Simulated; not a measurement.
# SnW: what a guessed cell relaxes into

The task: take a trial cell of SnW to zero force and stress.

Program: an electronic-structure code. Level of theory: DFT PBE, scalar-relativistic, plane waves, PAW. These are calculated values, not measurements.

## Step 1: The structure to begin with

It takes space group P4/mmm (No. 123, tetragonal). Conventional cell: a = 3.362 Å, b = 3.362 Å, c = 4.218 Å, α = 90.00°, β = 90.00°, γ = 90.00°. Sn (site symmetry 4/mmm) has 8 W at 3.18 Å and 4 Sn at 3.36 Å as nearest neighbours. Around W (site symmetry 4/mmm) lie 8 Sn at 3.18 Å and 4 W at 3.36 Å.

As a file:

```cif
data_structure
_symmetry_space_group_name_H-M 'P4/mmm'
_symmetry_Int_Tables_number 123
_cell_length_a 3.3619
_cell_length_b 3.3619
_cell_length_c 4.2176
_cell_angle_alpha 90.000
_cell_angle_beta 90.000
_cell_angle_gamma 90.000
_cell_volume 47.67
loop_
_atom_site_label
_atom_site_type_symbol
_atom_site_symmetry_multiplicity
_atom_site_Wyckoff_symbol
_atom_site_fract_x
_atom_site_fract_y
_atom_site_fract_z
_atom_site_occupancy
Sn1 Sn 1 d 0.50000 0.50000 0.50000 1
W1 W 1 a 0.00000 0.00000 0.00000 1
```

The cell is invented: species swapped into a database cell of YbSn (P4/mmm, No. 123), with Sn on the Yb sites and W on the Sn sites. The dimensions are guesses.

## Step 2: A first look at the guess

File input.yaml:

```yaml
crystal:
  lattice:
    - [3.36187103, 0.0, 0.0]
    - [0.0, 3.36187103, 0.0]
    - [0.0, 0.0, 4.21761624]
  atoms:
    - { symbol: Sn, position: [0.5, 0.5, 0.5] }
    - { symbol: W, position: [0.0, 0.0, 0.0] }
basis:
  ecutwfc: 420
kpoints:
  mp_grid: { grid: [6, 6, 4] }
hamiltonian:
  xc: pbe
scf:
  occupations: { method: gaussian, width: 0.1 }
  lower_state_search: "off"
output:
  forces: true
  stress: true
  eigenvalues: true
```

Run with:

```console
> dft run input.yaml --threads 1 --pin off --max-ram 2560MiB --backend cpu --events-out ev --progress --plain --runs-dir out
```

The program printed (excerpt; [...] marks lines left out):

```text
Warning: RAYON_NUM_THREADS=1 ignored (pool sized by the plan → 1); use --threads N
[...]
Pseudopotentials: kind: paw
Pseudopotential: Sn, paw, valence charge 14, recommended cutoff 420 eV (normal), Sn.paw
Pseudopotential: W, paw, valence charge 14, recommended cutoff 420 eV (normal), W.paw
Functional definition: PBE
[...]
Crystal: 2 atoms, lattice volume = 47.668 Å³
Basis set: ecut = 420 eV, 927 PW (Γ), exchange–correlation on 48×48×60 points (8 copies of the dense FFT grid, shifted against one another)
Bands: 18, of which v1, the nominal top of the filled ones, is band 14 counted from 1 (13 counted from 0)
Symmetry: 16 space group operations
Space group: P4/mmm (ITA 123), of the structure as read, at distance tolerance 3.6e-5 Å
[...]
SCF converged after 7 iterations
Free energy (F): -16406.275881 eV
[...]
E sigma→0 (E₀):  -16406.262062 eV
Entropy (-TS):   -0.027638 eV (-13.819 meV/atom)
Fermi energy:    13.303981 eV
[...]
--- Forces (eV/Å), atoms counted from 1 ---
  atom   1  Sn     0.00000000    -0.00000000    -0.00000000
  atom   2  W     -0.00000000     0.00000000     0.00000000
[...]
--- Stress (GPa, compression-positive) ---
      -19.648715       0.000000      -0.000000
        0.000000     -19.648715      -0.000000
       -0.000000      -0.000000     -24.115463
  P = ⅓ Tr σ = -21.1376 GPa (-211.376 kbar)
--- Band table (eV; the first three rows and the last of 30) ---
  k-point 0: bands = ["-61.1227", "-25.3409", "-25.1984", "-25.1984", "-8.0461", "-7.9112", "-7.8880", "-7.8642", "-7.8642", "3.1062", "10.8583", "11.3067", "12.5348", "13.8683", "13.8683", "14.6896", "16.3822", "16.7391"]
[...]
```

It took 1.7 s on 1 thread of Arm Neoverse V2, shared host; peak memory 0.3 GiB.

The probe gives pressure -21.1 GPa, largest force 0.00 eV/Å, gap on this mesh none (metal). A cheap, loose relaxation comes first.

## Step 3: Rough relaxation on the coarse mesh

Changes to input.yaml since step 2:

```diff
@@ -21 +21,6 @@
   eigenvalues: true
+relax:
+  adjacent_minimum: "off"
+  f_tol: 0.04
+  max_steps: 70
+  cell: { stress_tol: 0.4 }
```

Run with:

```console
> dft run input.yaml --threads 1 --pin off --max-ram 2560MiB --backend cpu --events-out ev --progress --plain --runs-dir out
```

The program printed:

```text
Warning: RAYON_NUM_THREADS=1 ignored (pool sized by the plan → 1); use --threads N
Engine: dft, aarch64-unknown-linux-gnu
[... 4 set-up lines as earlier in the session ...]
  parameter kappa = 0.804
  parameter beta = 0.06672455060314922
  exchange = pbe_x(kappa = kappa, mu = beta*pi^2/3)
  correlation = pbe_c(beta = beta)
Crystal: 2 atoms, lattice volume = 47.668 Å³
Basis set: ecut = 420 eV, 927 PW (Γ), exchange–correlation on 48×48×60 points (8 copies of the dense FFT grid, shifted against one another)
Bands: 18, of which v1, the nominal top of the filled ones, is band 14 counted from 1 (13 counted from 0)
[... 2 set-up lines as earlier in the session ...]
k-points: 30 of 144
Non-local potential: Sn, projectors of the file, l = 0: 2, l = 1: 2, l = 2: 2, l = 3: 2
Non-local potential: W, projectors of the file, l = 0: 3, l = 1: 2, l = 2: 2, l = 3: 1
PAW form: soft (Blöchl's): semilocal exchange-correlation on the pseudo side does not see the compensation charge
PAW one-centre angular grid: Sn, 590 points (default); XC on 64 Gauss nodes
PAW one-centre angular grid: W, 590 points (default); XC on 64 Gauss nodes
Initial density: superposition of atomic densities (neutral atoms: chi_scale 0, normalization atom), corrected by the library's trained network
Initial wavefunctions: pseudopotential atomic-orbital guess
Functional: x = pbe(κ = 0.804, μ = 0.2195149727645171), c = pbe(β = 0.06672455060314922)
SCF iter   1: F=—  HF=-16406.282495 eV  |F-HF|=—  |Δ(HF+E_count)|=         —  Δρ=6.74e-3  dr2=2.93e-2  ethr=1.77e-3  ⟨swp⟩=5.5  Hψ=2766  notcnv=0
preconditioner: auto → Kerker (q_TF=auto, 2.497 Å⁻¹)  [metal: Δε(μ)=0.056 eV  Ē_g=14.244 eV  σ=0.100 eV  W_gap=0.31  n_scr=14 (ndim 8)  ℏωp=24.1 eV  f_vac=0.000  D(μ)=5.26/eV (n_scr^D=82)]
SCF iter   2: F=—  HF=-16406.276376 eV  |F-HF|=—  |Δ(HF+E_count)|=   6.12e-3  Δρ=2.30e-3  dr2=3.21e-3  ethr=1.05e-4  ⟨swp⟩=1.1  Hψ=789  notcnv=0
SCF iter   3: F=—  HF=-16406.275887 eV  |F-HF|=—  |Δ(HF+E_count)|=   4.88e-4  Δρ=7.44e-4  dr2=2.43e-4  ethr=1.15e-5  ⟨swp⟩=1.9  Hψ=588  notcnv=0
SCF iter   4: F=—  HF=-16406.275889 eV  |F-HF|=—  |Δ(HF+E_count)|=   1.83e-6  Δρ=1.54e-4  dr2=1.57e-5  ethr=8.69e-7  ⟨swp⟩=2.4  Hψ=795  notcnv=0
SCF iter   5: F=—  HF=-16406.275881 eV  |F-HF|=—  |Δ(HF+E_count)|=   8.62e-6  Δρ=5.07e-5  dr2=1.16e-6  ethr=5.61e-8  ⟨swp⟩=2.4  Hψ=829  notcnv=0
SCF iter   6: F=—  HF=-16406.275881 eV  |F-HF|=—  |Δ(HF+E_count)|=   2.27e-8  Δρ=1.34e-5  dr2=1.03e-7  ethr=3.57e-10  ⟨swp⟩=7.1  Hψ=2496  notcnv=0
SCF iter   7: F=-16406.275881 eV  HF=-16406.275881 eV  |F-HF|=4.77e-10  |Δ(HF+E_count)|=   2.85e-9  Δρ=2.51e-6  dr2=2.58e-9  ethr=3.57e-10  ⟨swp⟩=4.4  Hψ=1693  notcnv=0
SCF 1 converged in 7 iterations: F = -16406.275881 eV  dr2 = 2.58e-9
relax step   1: F+E_penalty+E_count = -16406.27588071 eV  Δ(F+E_penalty+E_count) = +0.000e0 eV  max|allowed force component| = 1.148e-28 eV/Å  Δτ_max = 0.0000 Å  P = -21.138 GPa  Ω = 47.668 Å³  (7 SCF iters, dr2 threshold 1.00e-7 eV, accepted)
Crystal: 2 atoms, lattice volume = 41.917 Å³
Basis set: ecut = 420 eV, 829 PW (Γ), exchange–correlation on 48×48×60 points (8 copies of the dense FFT grid, shifted against one another)
Initial density: handed on by an earlier stage of this run
Initial wavefunctions: those handed on with the density
iter 1 solved again at ethr=7.90e-5 eV; its pass at ethr=3.10e-3 eV (dr2=2.21e-2 eV) is discarded
SCF iter   1: F=—  HF=-16406.939869 eV  |F-HF|=—  |Δ(HF+E_count)|=         —  Δρ=5.68e-3  dr2=2.19e-2  ethr=7.90e-5  ⟨swp⟩=1.2  Hψ=3166  notcnv=0
preconditioner: auto → Kerker (q_TF=auto, 2.551 Å⁻¹)  [metal: Δε(μ)=0.091 eV  Ē_g=14.768 eV  σ=0.100 eV  W_gap=0.46  n_scr=14 (ndim 8)  ℏωp=25.6 eV  f_vac=0.000  D(μ)=4.82/eV (n_scr^D=64)]
SCF iter   2: F=—  HF=-16406.936392 eV  |F-HF|=—  |Δ(HF+E_count)|=   3.48e-3  Δρ=3.14e-3  dr2=5.01e-3  ethr=7.80e-5  ⟨swp⟩=1.2  Hψ=547  notcnv=0
SCF iter   3: F=—  HF=-16406.935391 eV  |F-HF|=—  |Δ(HF+E_count)|=   1.00e-3  Δρ=8.53e-4  dr2=3.80e-4  ethr=1.79e-5  ⟨swp⟩=1.9  Hψ=594  notcnv=0
SCF iter   4: F=—  HF=-16406.935312 eV  |F-HF|=—  |Δ(HF+E_count)|=   7.88e-5  Δρ=1.50e-4  dr2=8.00e-6  ethr=1.36e-6  ⟨swp⟩=2.0  Hψ=688  notcnv=0
SCF iter   5: F=—  HF=-16406.935306 eV  |F-HF|=—  |Δ(HF+E_count)|=   5.99e-6  Δρ=3.01e-5  dr2=4.47e-7  ethr=2.86e-8  ⟨swp⟩=2.7  Hψ=903  notcnv=0
SCF iter   6: F=-16406.935306 eV  HF=-16406.935306 eV  |F-HF|=1.25e-8  |Δ(HF+E_count)|=   7.26e-8  Δρ=7.48e-6  dr2=3.07e-8  ethr=7.14e-10  ⟨swp⟩=6.2  Hψ=2349  notcnv=0
SCF 2 converged in 6 iterations: F = -16406.935306 eV  dr2 = 3.07e-8
relax step   2: F+E_penalty+E_count = -16406.93530620 eV  Δ(F+E_penalty+E_count) = -6.594e-1 eV  max|allowed force component| = 3.254e-30 eV/Å  Δτ_max = 0.0000 Å  P = -13.591 GPa  Ω = 41.917 Å³  energy of the carried Pulay correction = +1.688e-3 eV  (6 SCF iters, dr2 threshold 2.00e-7 eV, accepted)
Crystal: 2 atoms, lattice volume = 38.429 Å³
Basis set: ecut = 420 eV, 773 PW (Γ), exchange–correlation on 48×48×60 points (8 copies of the dense FFT grid, shifted against one another)
iter 1 solved again at ethr=2.12e-5 eV; its pass at ethr=3.10e-3 eV (dr2=5.93e-3 eV) is discarded
SCF iter   1: F=—  HF=-16407.208318 eV  |F-HF|=—  |Δ(HF+E_count)|=         —  Δρ=4.07e-3  dr2=5.83e-3  ethr=2.12e-5  ⟨swp⟩=1.9  Hψ=3363  notcnv=0
preconditioner: auto → Kerker (q_TF=auto, 2.588 Å⁻¹)  [metal: Δε(μ)=0.088 eV  Ē_g=15.215 eV  σ=0.100 eV  W_gap=0.47  n_scr=14 (ndim 8)  ℏωp=26.8 eV  f_vac=0.000  D(μ)=3.49/eV (n_scr^D=40)]
SCF iter   2: F=—  HF=-16407.207628 eV  |F-HF|=—  |Δ(HF+E_count)|=   6.90e-4  Δρ=2.30e-3  dr2=1.56e-3  ethr=2.08e-5  ⟨swp⟩=1.3  Hψ=551  notcnv=0
SCF iter   3: F=—  HF=-16407.207449 eV  |F-HF|=—  |Δ(HF+E_count)|=   1.79e-4  Δρ=4.33e-4  dr2=6.42e-5  ethr=5.58e-6  ⟨swp⟩=2.0  Hψ=631  notcnv=0
SCF iter   4: F=—  HF=-16407.207437 eV  |F-HF|=—  |Δ(HF+E_count)|=   1.15e-5  Δρ=6.93e-5  dr2=1.32e-6  ethr=2.29e-7  ⟨swp⟩=2.4  Hψ=903  notcnv=0
SCF iter   5: F=-16407.207436 eV  HF=-16407.207436 eV  |F-HF|=1.02e-7  |Δ(HF+E_count)|=   7.42e-7  Δρ=2.12e-5  dr2=1.91e-7  ethr=7.14e-10  ⟨swp⟩=6.9  Hψ=2402  notcnv=0
SCF 3 converged in 5 iterations: F = -16407.207436 eV  dr2 = 1.91e-7
relax step   3: F+E_penalty+E_count = -16407.20743630 eV  Δ(F+E_penalty+E_count) = -2.721e-1 eV  max|allowed force component| = 3.155e-30 eV/Å  Δτ_max = 0.0000 Å  P = -4.114 GPa  Ω = 38.429 Å³  energy of the carried Pulay correction = +2.825e-3 eV  (5 SCF iters, dr2 threshold 2.00e-7 eV, accepted)
[... from here on, the SCF cycles and remarks between the steps are left out ...]
relax step   4: F+E_penalty+E_count = -16407.34133931 eV  Δ(F+E_penalty+E_count) = -1.339e-1 eV  max|allowed force component| = 3.826e-29 eV/Å  Δτ_max = 0.0000 Å  P = +1.275 GPa  Ω = 36.919 Å³  energy of the carried Pulay correction = +3.350e-3 eV  (6 SCF iters, dr2 threshold 2.00e-7 eV, accepted)
relax step   5: F+E_penalty+E_count = -16407.40477479 eV  Δ(F+E_penalty+E_count) = -6.344e-2 eV  max|allowed force component| = 2.564e-29 eV/Å  Δτ_max = 0.0000 Å  P = +2.716 GPa  Ω = 36.491 Å³  energy of the carried Pulay correction = +3.507e-3 eV  (6 SCF iters, dr2 threshold 2.00e-7 eV, accepted)
relax step   6: F+E_penalty+E_count = -16407.41256065 eV  Δ(F+E_penalty+E_count) = -7.786e-3 eV  max|allowed force component| = 3.353e-30 eV/Å  Δτ_max = 0.0000 Å  P = +0.255 GPa  Ω = 36.990 Å³  energy of the carried Pulay correction = +3.332e-3 eV  (6 SCF iters, dr2 threshold 2.00e-7 eV, accepted)
relax step   7: F+E_penalty+E_count = -16407.41446977 eV  Δ(F+E_penalty+E_count) = -1.909e-3 eV  max|allowed force component| = 3.353e-30 eV/Å  Δτ_max = 0.0000 Å  P = -0.203 GPa  Ω = 37.064 Å³  energy of the carried Pulay correction = +3.308e-3 eV  (6 SCF iters, dr2 threshold 2.00e-7 eV, accepted)
relax step   8: F+E_penalty+E_count = -16407.42010682 eV  Δ(F+E_penalty+E_count) = -5.637e-3 eV  max|allowed force component| = 1.479e-30 eV/Å  Δτ_max = 0.0000 Å  P = -0.302 GPa  Ω = 37.035 Å³  energy of the carried Pulay correction = +3.320e-3 eV  (6 SCF iters, dr2 threshold 2.00e-7 eV, accepted)
relax step   9: F+E_penalty+E_count = -16407.41551773 eV  Δ(F+E_penalty+E_count) = +4.589e-3 eV  max|allowed force component| = 1.341e-29 eV/Å  Δτ_max = 0.0000 Å  P = +1.102 GPa  Ω = 36.837 Å³  energy of the carried Pulay correction = +3.395e-3 eV  (5 SCF iters, dr2 threshold 2.00e-7 eV, rejected (line search))
relax step  10: F+E_penalty+E_count = -16407.42637703 eV  Δ(F+E_penalty+E_count) = -6.270e-3 eV  max|allowed force component| = 3.944e-29 eV/Å  Δτ_max = 0.0000 Å  P = -0.203 GPa  Ω = 37.020 Å³  energy of the carried Pulay correction = +3.328e-3 eV  (6 SCF iters, accepted)
Basis set: ecut = 420 eV, 727 PW (Γ), exchange–correlation on 48×48×48 points (8 copies of the dense FFT grid, shifted against one another)
Initial wavefunctions: pseudopotential atomic-orbital guess (no wavefunctions were taken with the density)
iter 1 solved again at ethr=8.54e-9 eV; its pass at ethr=3.10e-3 eV (dr2=2.39e-6 eV) is discarded
SCF iter   1: F=—  HF=-16407.424640 eV  |F-HF|=—  |Δ(HF+E_count)|=         —  Δρ=2.15e-4  dr2=2.20e-6  ethr=8.54e-9  ⟨swp⟩=3.2  Hψ=4319  notcnv=0
preconditioner: auto → none  [metal: Δε(μ)=0.035 eV  Ē_g=15.486 eV  σ=0.100 eV  W_gap=0.20  n_scr=6 (ndim 8)  ℏωp=27.3 eV  f_vac=0.000  D(μ)=3.82/eV (n_scr^D=56)]
SCF iter   2: F=—  HF=-16407.424636 eV  |F-HF|=—  |Δ(HF+E_count)|=   4.20e-6  Δρ=1.05e-4  dr2=4.98e-7  ethr=7.85e-9  ⟨swp⟩=2.6  Hψ=936  notcnv=0
SCF iter   3: F=—  HF=-16407.424637 eV  |F-HF|=—  |Δ(HF+E_count)|=   1.08e-6  Δρ=1.22e-5  dr2=1.29e-8  ethr=1.78e-9  ⟨swp⟩=2.3  Hψ=779  notcnv=0
iter 4 did not close the SCF: its close was put off for the readings that it lacked (scf_convergence_deferred on its scf_iter line)
SCF iter   4: F=-16407.424637 eV  HF=-16407.424637 eV  |F-HF|=2.51e-10  |Δ(HF+E_count)|=   1.56e-8  Δρ=2.44e-6  dr2=7.99e-10  ethr=4.61e-11  ⟨swp⟩=2.0  Hψ=834  notcnv=0
iter 5 did not close the SCF: its close was put off for the readings that it lacked (scf_convergence_deferred on its scf_iter line)
SCF iter   5: F=-16407.424637 eV  HF=-16407.424637 eV  |F-HF|=3.64e-12  |Δ(HF+E_count)|=  4.07e-10  Δρ=4.06e-7  dr2=2.71e-11  ethr=2.85e-12  ⟨swp⟩=2.8  Hψ=938  notcnv=0
SCF iter   6: F=-16407.424637 eV  HF=-16407.424637 eV  |F-HF|=3.64e-12  |Δ(HF+E_count)|=  3.64e-12  Δρ=5.97e-8  dr2=1.47e-12  ethr=1.00e-12  ⟨swp⟩=2.3  Hψ=1595  notcnv=0
SCF 11 converged in 6 iterations: F = -16407.424637 eV  dr2 = 1.47e-12
relax step  11: F+E_penalty+E_count = -16407.42463737 eV  Δ(F+E_penalty+E_count) = +1.740e-3 eV  max|allowed force component| = 1.144e-29 eV/Å  Δτ_max = 0.0000 Å  P = -0.197 GPa  Ω = 37.020 Å³  stress off target by 3.10e-1 GPa  SCF on the basis re-selected at this cell (its energy is not comparable with the rows above)  (6 SCF iters)
basis re-selected at this cell: Δ(F+E_penalty+E_count) = +1.740e-3 eV, ΔP = +0.006 GPa vs the last step (what re-selecting the basis moved, of the pressure what is left beyond the Pulay correction that the steps carried, after the strain that the cell walked since its last selection, with what the two solves' SCF thresholds leave and, on support functions, any second-order correction that the steps lacked; it is no measure of the basis error at this ecutwfc). The dense FFT grid was sized anew with the basis: this SCF ran on 24×24×24 points, the steps before it on 24×24×30, so part of this shift can come from that change (see relax.cell in the input reference). This SCF's stress stands 3.10e-1 GPa from its target on what of the cell is left free (relax.cell.stress_tol is 4.00e-1 GPa) and its largest allowed force component is 1.14e-29 eV/Å (relax.f_tol is 4.00e-2 eV/Å): within both
SCF converged after 6 iterations
Free energy (F): -16407.424637 eV
Harris-Foulkes:  -16407.424637 eV  (|F-HF|=3.64e-12)
Internal energy: -16407.405535 eV  (E = F + TS)
E sigma→0 (E₀):  -16407.415086 eV
Entropy (-TS):   -0.019102 eV (-9.551 meV/atom)
Fermi energy:    17.917628 eV
--- Per-component energies (eV) ---
  E_band       = -122.416494
  E_kinetic    = 639.016864
  E_local      = -1257.033611  (includes V_loc(G=0)·N_el)
  E_nonlocal   = -28.825657
  E_hartree    = 672.920470
  E_xc         = -648.486674
  E_vxc        = -334.077085  (∫ρ·V_xc dr)
  E_paw        = -12703.355943  (= ΣΔE_a)
  E_vpaw       = -487.337875  (= ΣTr[D̂ρ^β])
  E_aug_tail   = -0.000065  (compensation charges beyond the density's cutoff)
  E_ewald      = -3081.640919
  E_smearing   = -0.019102  (= −TS)
  E_closure    = 0.000000  (closes the sum)
  Σ components = -16407.424637   (vs F -16407.424637, Δ=0.00e0)
--- Forces (eV/Å), atoms counted from 1 ---
  atom   1  Sn    -0.00000000     0.00000000     0.00000000
  atom   2  W     -0.00000000     0.00000000     0.00000000
  max |Σ_I F_I| component: 2.76e-29 eV/Å
--- Stress (GPa, compression-positive) ---
       -0.309660       0.000000       0.000000
        0.000000      -0.309660       0.000000
        0.000000       0.000000       0.026919
  P = ⅓ Tr σ = -0.1975 GPa (-1.975 kbar)
--- Band table (eV; the first three rows and the last of 30) ---
  k-point 0: bands = ["-55.8769", "-20.1225", "-20.1225", "-19.9928", "-3.4166", "-3.3532", "-3.2235", "-3.2219", "-3.2219", "6.1701", "15.3312", "15.4016", "18.9480", "19.3211", "19.3211", "19.9766", "19.9766", "21.1839"]
  k-point 1: bands = ["-55.8736", "-20.1150", "-20.1150", "-20.0873", "-3.3422", "-3.3005", "-3.2518", "-3.2518", "-3.2157", "7.2492", "14.3814", "15.5736", "17.1690", "17.1690", "18.9642", "19.4016", "23.0198", "23.0198"]
  k-point 2: bands = ["-55.8703", "-20.1804", "-20.1075", "-20.1075", "-3.3312", "-3.2814", "-3.2814", "-3.2080", "-3.1835", "9.8398", "10.8111", "15.8516", "16.2446", "16.2446", "18.9802", "21.1925", "25.0291", "26.6244"]
  k-point 29: bands = ["-55.8639", "-20.2066", "-20.2066", "-20.1549", "-3.3271", "-3.3271", "-3.2911", "-3.1004", "-3.0918", "12.9324", "13.0307", "13.0307", "14.2961", "20.5050", "20.8493", "20.9126", "20.9126", "21.1438"]
--- Relaxed structure (10 steps of the walk, 9 accepted, 1 SCFs on fresh bases) ---
  F+E_penalty+E_count = -16407.42463737 eV   max|allowed force component| = 1.144e-29 eV/Å   (the final SCF, on the basis selected at the relaxed cell)
  cell:  # Å, volume = 37.0202 Å³
    - [3.386408289716226, 2.201450091704216e-33, 2.6785655385457395e-33]
    - [3.987163727560614e-33, 3.386408289716226, 1.1607138633066587e-33]
    - [3.360384350057841e-33, 1.4561669963512264e-33, 3.2281950049498174]
  atoms:
    - { symbol: Sn, position: [0.49999999999999994, 0.49999999999999994, 0.49999999999999994] }
    - { symbol: W, position: [-2.628005495136532e-35, -3.28144038993578e-34, -8.740364401144978e-35] }
```

It took 18 s on 1 thread of Arm Neoverse V2, shared host; peak memory 0.32 GiB.

Relaxation path:

| step | energy from step 1 (eV/cell) | largest force component (eV/Å) | pressure (GPa) | volume (Å³) |
| --- | --- | --- | --- | --- |
| 1 | 0.0000 | 0.0000 | -21.14 | 47.67 |
| 2 | -0.6594 | 0.0000 | -13.59 | 41.92 |
| 3 | -0.9316 | 0.0000 | -4.11 | 38.43 |
| 4 | -1.0655 | 0.0000 | 1.28 | 36.92 |
| 5 | -1.1289 | 0.0000 | 2.72 | 36.49 |
| 6 | -1.1367 | 0.0000 | 0.25 | 36.99 |
| 7 | -1.1386 | 0.0000 | -0.20 | 37.06 |
| 8 | -1.1442 | 0.0000 | -0.30 | 37.04 |
| 9 | -1.1396 | 0.0000 | 1.10 | 36.84 |
| 10 | -1.1505 | 0.0000 | -0.20 | 37.02 |
| 11 | -1.1488 | 0.0000 | -0.20 | 37.02 |

Step 1 is the start. Step 11 repeats the geometry before it on a plane-wave basis chosen anew for that cell, so its energy need not be comparable with the rows above. Step 9 was tried and not accepted.

|  | before | after | change |
| --- | --- | --- | --- |
| a (Å) | 3.362 | 3.386 | +0.7 % |
| b (Å) | 3.362 | 3.386 | +0.7 % |
| c (Å) | 4.218 | 3.228 | -23.5 % |
| volume (Å³/atom) | 23.83 | 18.51 | -22.3 % |
| shortest distance (Å) | 3.178 | 2.888 | -9.1 % |
| space group (0.01 Å) | P4/mmm | P4/mmm | same |

The run keeps the 16 symmetry operations of the start, so it could not have lowered the symmetry.

(Continued in part 2 of 3.)
